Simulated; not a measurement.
# IrRu: one candidate structure, part 2 of 2

Where does IrRu go from the start given, wurtzite type (P6_3mc, No. 186)?

DFT PBE, scalar-relativistic, plane waves, PAW. Earlier steps stand in the parts before.

## (4) The relaxation

The input, input.yaml:

```yaml
crystal:
  lattice:
    - [3.8820769746, 0.0, 0.0]
    - [-1.9410384873, 3.3619772795, 0.0]
    - [0.0, 0.0, 6.4323174901]
  atoms:
    - { symbol: Ru, position: [0.3333333333, 0.6666666667, 0.3783431016] }
    - { symbol: Ru, position: [0.6666666667, 0.3333333333, 0.8783431016] }
    - { symbol: Ir, position: [0.3333333333, 0.6666666667, 0.0037568984] }
    - { symbol: Ir, position: [0.6666666667, 0.3333333333, 0.5037568984] }
basis:
  ecutwfc: 420
kpoints:
  mp_grid: { grid: [12, 12, 8] }
hamiltonian:
  xc: pbe
scf:
  occupations: { method: gaussian, width: 0.1 }
output:
  forces: true
  stress: true
  eigenvalues: true
relax:
  adjacent_minimum: "off"
  f_tol: 0.01
  max_steps: 80
  cell: { stress_tol: 0.05 }
```

Started as:

```
$ dft run input.yaml --threads 1 --pin off --max-ram 2560MiB --backend cpu --events-out ev --progress --plain --runs-dir out
```

What it wrote, cut to the lines that bear on the results:

```text
Warning: RAYON_NUM_THREADS=1 ignored (pool sized by the plan → 1); use --threads N
[...]
Pseudopotentials: kind: paw
Pseudopotential: Ru, paw, valence charge 16, recommended cutoff 420 eV (normal), Ru.paw
Pseudopotential: Ir, paw, valence charge 17, recommended cutoff 420 eV (normal), Ir.paw
Functional definition: PBE
[...]
Crystal: 4 atoms, lattice volume = 83.951 Å³
Basis set: ecut = 420 eV, 1677 PW (Γ), exchange–correlation on 54×54×90 points (8 copies of the dense FFT grid, shifted against one another)
Bands: 40, of which v1, the nominal top of the filled ones, is band 33 counted from 1 (32 counted from 0)
Symmetry: 12 space group operations
Space group: P63mc (ITA 186), of the structure as read, at distance tolerance 4.4e-5 Å
k-points: 95 of 1152 (time reversal used)
[...]
       -0.044270       0.000000      -0.000000
        0.000000      -0.044270       0.000000
        0.000000       0.000000      -0.017735
  P = ⅓ Tr σ = -0.0354 GPa (-0.354 kbar)
--- Band table (eV; the first three rows and the last of 95) ---
[...]
--- Relaxed structure (3 steps of the walk, 3 accepted, 1 SCFs on fresh bases) ---
  F+E_penalty+E_count = -35623.88538997 eV   max|allowed force component| = 3.039e-3 eV/Å   (the final SCF, on the basis selected at the relaxed cell)
  cell:  # Å, volume = 83.8635 Å³
    - [3.8785470011036987, 0.0, -5.691690073804356e-35]
    - [-1.9392735005518493, 3.3589202327277543, 5.310419134093327e-35]
    - [-9.430713983578765e-35, 4.715356991789382e-35, 6.437306266521138]
  atoms:
    - { symbol: Ru, position: [0.3333333333333333, 0.6666666666666666, 0.37766838364694916] }
    - { symbol: Ru, position: [0.6666666666666666, 0.3333333333333333, 0.8776683836469492] }
    - { symbol: Ir, position: [0.3333333333333333, 0.6666666666666666, 0.0044316163530508] }
    - { symbol: Ir, position: [0.6666666666666666, 0.3333333333333333, 0.5044316163530509] }
```

Wall time 1.7 min (1 thread of Arm Neoverse V2, shared host); peak memory 0.5 GiB.

Step by step:

```csv
step,E - E(step 1) (eV/cell),largest force component (eV/Å),pressure (GPa),volume (Å³)
1,0.0000,0.0919,-0.19,83.95
2,-0.0007,0.0010,0.13,83.78
3,-0.0007,0.0031,-0.04,83.86
4,-0.0007,0.0030,-0.04,83.86
```

Step 1 is the start. Step 4 repeats the geometry before it on a plane-wave basis chosen anew for that cell, so its energy need not be comparable with the rows above.

|  | before | after | change |
| --- | --- | --- | --- |
| a (Å) | 3.882 | 3.879 | -0.1 % |
| b (Å) | 3.882 | 3.879 | -0.1 % |
| c (Å) | 6.432 | 6.437 | +0.1 % |
| volume (Å³/atom) | 20.99 | 20.97 | -0.1 % |
| shortest distance (Å) | 2.382 | 2.383 | +0.1 % |
| space group (0.01 Å) | P6_3mc | P6_3mc | same |

The run keeps the 12 symmetry operations of the start, so it could not have lowered the symmetry.

## (5) Changed: n_extra_bands 8

The input, input.yaml:

```yaml
crystal:
  lattice:
    - [3.8785470011, 0.0, 0.0]
    - [-1.9392735006, 3.3589202327, 0.0]
    - [0.0, 0.0, 6.4373062665]
  atoms:
    - { symbol: Ru, position: [0.3333333333, 0.6666666667, 0.3776683836] }
    - { symbol: Ru, position: [0.6666666667, 0.3333333333, 0.8776683836] }
    - { symbol: Ir, position: [0.3333333333, 0.6666666667, 0.0044316164] }
    - { symbol: Ir, position: [0.6666666667, 0.3333333333, 0.5044316164] }
basis:
  ecutwfc: 420
kpoints:
  mp_grid: { grid: [12, 12, 8] }
hamiltonian:
  xc: pbe
scf:
  occupations: { method: gaussian, width: 0.1 }
  n_extra_bands: 8
output:
  forces: true
  eigenvalues: true
  stress: true
```

Started as:

```
$ dft run input.yaml --threads 1 --pin off --max-ram 2560MiB --backend cpu --events-out ev --progress --plain --runs-dir out
```

What it wrote, cut to the lines that bear on the results:

```text
Warning: RAYON_NUM_THREADS=1 ignored (pool sized by the plan → 1); use --threads N
scf.n_extra_bands = 8 over 33 filled bands (N_el = 66.0): the run solves 41 bands
[...]
[... 4 set-up lines as earlier in the session ...]
[...]
Crystal: 4 atoms, lattice volume = 83.863 Å³
Basis set: ecut = 420 eV, 1677 PW (Γ), exchange–correlation on 54×54×90 points (8 copies of the dense FFT grid, shifted against one another)
Bands: 41, of which v1, the nominal top of the filled ones, is band 33 counted from 1 (32 counted from 0)
[... 2 set-up lines as earlier in the session ...]
k-points: 95 of 1152 (time reversal used)
[...]
SCF iter   1: F=—  HF=-35623.895582 eV  |F-HF|=—  |Δ(HF+E_count)|=         —  Δρ=1.09e-2  dr2=7.75e-2  ethr=1.77e-3  ⟨swp⟩=5.6  Hψ=13761  notcnv=0
[...]
SCF iter   6: F=-35623.885390 eV  HF=-35623.885390 eV  |F-HF|=2.13e-8  |Δ(HF+E_count)|=   4.63e-7  Δρ=1.02e-5  dr2=9.91e-8  ethr=1.52e-10  ⟨swp⟩=7.4  Hψ=18663  notcnv=0
[...]
SCF converged after 6 iterations
Free energy (F): -35623.885390 eV
[...]
E sigma→0 (E₀):  -35623.878972 eV
Entropy (-TS):   -0.012835 eV (-3.209 meV/atom)
Fermi energy:    14.801042 eV
[...]
--- Forces (eV/Å), atoms counted from 1 ---
  atom   1  Ru    -0.00000000     0.00000000     0.00314281
  atom   2  Ru     0.00000000     0.00000000     0.00314281
  atom   3  Ir    -0.00000000    -0.00000000    -0.00305170
  atom   4  Ir    -0.00000000    -0.00000000    -0.00305170
[...]
--- Stress (GPa, compression-positive) ---
       -0.043941       0.000000       0.000000
        0.000000      -0.043941       0.000000
        0.000000       0.000000      -0.018505
  P = ⅓ Tr σ = -0.0355 GPa (-0.355 kbar)
--- Band table (eV; the first three rows and the last of 95) ---
[...]
```

It took 24 s on 1 thread of Arm Neoverse V2, shared host; peak memory 0.48 GiB.

| run | ending | energy change | pressure (GPa) | gap (eV) | force (eV/Å) | cycles | time |
| --- | --- | --- | --- | --- | --- | --- | --- |
| step 4 | converged | 0 | 0.0 | 0.00 | 0.00 | - | 1.7 min |
| variant | converged | 0.0 meV/atom | 0.0 | 0.00 | 0.00 | 6 | 24 s |

The changed band count doesn't alter the result here (within 0.5 meV/atom).

## (6) Results

What follows sums up all 2 parts. Changes of volume or cell count from the first structure of part 1.

Formation energies count from the elements, computed with the same settings in runs not shown here.

| quantity | value |
| --- | --- |
| cell | a = 3.879 Å, b = 3.879 Å, c = 6.437 Å, α = 90.00°, β = 90.00°, γ = 120.00° |
| space group | P6_3mc (No. 186) |
| volume | 20.97 Å³/atom |
| gap on the mesh | none (metal) |
| formation energy from the elements | +1.032 eV/atom |

**Reading.** The space group stayed P6_3mc, and from the first guess the volume went from 14.62 to 20.97 Å³/atom. The formation energy of +1.03 eV/atom is positive, so the elements lie lower than this structure; another structure of the compound can lie lower. Spin-orbit coupling is left out for Ir.
